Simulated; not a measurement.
Debugging a ladder of methods at one geometry of AlH6NSeSi, SMILES N[SiH]([AlH2])[SeH] (unnamed code's Python interface).

`methods.py`:
```python
"""One geometry of AlH6NSeSi, method by method."""

from pathlib import Path
import warnings

import dft
from ase import Atoms
import numpy as np


def main() -> None:
    warnings.simplefilter("ignore", dft.DeckWarning)

    atoms = Atoms(["N", "Si", "Al", "Se", "H", "H", "H", "H", "H", "H"], positions=[
        [-1.3699, 0.6802, -0.0212],
        [0.2996, 0.3475, 0.2749],
        [0.4962, -1.9399, 0.7766],
        [1.6089, 0.8443, -1.5855],
        [-1.4627, 1.7288, -0.3088],
        [-1.6975, 0.2001, -0.8832],
        [0.8118, 1.1591, 1.4109],
        [0.3487, -2.9603, -0.4115],
        [-0.0405, -2.4138, 2.2403],
        [1.0885, 2.3026, -1.4895],
    ])
    mol = dft.Crystal.molecule_from_ase(atoms)

    job = mol.calculation().basis(gaussian="def2-SVP").spin("collinear", total=1)

    print("functional    E (Ha)        dipole (D)   HOMO (eV)  LUMO (eV)")
    for name in ["r2scan", "lda", "blyp", "lc_wpbe", "revpbe"]:
        summary = job.functional(name).forces().orbitals().run(threads=1, runs_dir="runs").report
        lines = Path(summary["orbitals_path"]).read_text().splitlines()
        field_of = lambda key: [line.split("=")[1].strip() for line in lines if line.startswith(key)]
        orbitals = [(27.211386 * float(e), s, float(n)) for e, s, n in zip(field_of("Ene="), field_of("Spin="), field_of("Occup="))]
        homo = max(e for e, _, n in orbitals if n > 0.5)
        lumo = min(e for e, _, n in orbitals if n < 0.5)
        dipole = 4.803205 * np.linalg.norm(summary["charge_distribution"]["dipole_moment_e_ang"])
        print(f"{name:10s} {summary['free_energy_ev'] / 27.211386246:14.6f} {dipole:9.3f} {homo:11.3f} {lumo:10.3f}")


if __name__ == "__main__":
    main()
```

```console
$ python methods.py
functional    E (Ha)        dipole (D)   HOMO (eV)  LUMO (eV)
Traceback (most recent call last):
  File "methods.py", line 43, in <module>
    main()
    ~~~~^^
  File "methods.py", line 32, in main
    summary = job.functional(name).forces().orbitals().run(threads=1, runs_dir="runs").report
              ~~~~~~~~~~~~~~~~~~~~~~~~~~~~~~~~~~~~~~~~~~~~^^^^^^^^^^^^^^^^^^^^^^^^^^^^
  ...
dft.GaussianBasisError: a molecule whose nuclei and cores have a total charge of 74 cannot have a net charge of 0 together with 1 unpaired electrons
$ echo $?
1
```
(Library frames cut from the traceback.)

What is wrong, and how is it mended?

The fault: the count of unpaired electrons doesn't fit the count of electrons. Mended:

```diff
--- before
+++ after
@@ -27,3 +27,3 @@
 
-    job = mol.calculation().basis(gaussian="def2-SVP").spin("collinear", total=1)
+    job = mol.calculation().basis(gaussian="def2-SVP")
```

With that change:

```console
$ python methods.py
functional    E (Ha)        dipole (D)   HOMO (eV)  LUMO (eV)
r2scan       -2991.249443     0.811      -5.819     -2.920
lda          -2985.205294     0.985      -5.604     -3.324
blyp         -2991.336678     0.816      -5.290     -2.974
lc_wpbe      -2990.799511     0.689      -9.340     -0.330
revpbe       -2991.010043     0.824      -5.470     -3.023
```

Caveats:
- Total energies depend on the basis set; only differences at equal settings carry meaning.
- The geometry is a force-field or estimated start, not a minimum of this method, and the basis set is short of its limit. A lower total doesn't mark the better method: functionals have no common bound, and MP2 and coupled cluster aren't variational.
- Levels such as HOMO and LUMO are orbital energies: with these approximate functionals they aren't the ionisation energy and electron affinity, and their gap isn't the fundamental gap.
- Finished in 27 s on 1 thread of Arm Neoverse V1, with other jobs on the host, peak memory 0.3 GiB.
